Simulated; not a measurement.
# KSc: a trial structure relaxed, part 2 of 2

Aim: relax KSc from this start, random cell with space group P6_3/mmc (No. 194), and see where it ends.

DFT PBE, scalar-relativistic, plane waves, PAW. Earlier steps stand in the parts before.

## 4. Results

This closing draws on all 2 parts. Changes of volume or cell count from the first structure of part 1.

Formation energies count from the elements, computed with the same settings in runs not shown here.

```
                          quantity                                                                       value
                              cell  a = 6.409 Å, b = 6.409 Å, c = 7.239 Å, α = 90.00°, β = 90.00°, γ = 120.00°
                       space group                                                          P6_3/mmc (No. 194)
                            volume                                                               64.38 Å³/atom
                   gap on the mesh                                                                none (metal)
formation energy from the elements                                                              +1.686 eV/atom
```

In words: The space group stayed P6_3/mmc, and from the first guess the volume went from 32.48 to 64.38 Å³/atom. The formation energy of +1.69 eV/atom is positive, so the elements lie lower than this structure; another structure of the compound can lie lower.

Time and hardware: of two timed runs behind this (PBE cell relaxation; inputs of 4 atoms), the shorter needed 96 s of wall time and the longer 99 s, on one thread of Intel Xeon Platinum 8259CL (Skylake/Cascade Lake). Launch command: `dft run input.yaml --threads 1 --pin off --max-ram 2560MiB --backend cpu --events-out ev --progress --plain --runs-dir out`. The hosts were shared, so the times are rough. The program was a development build.
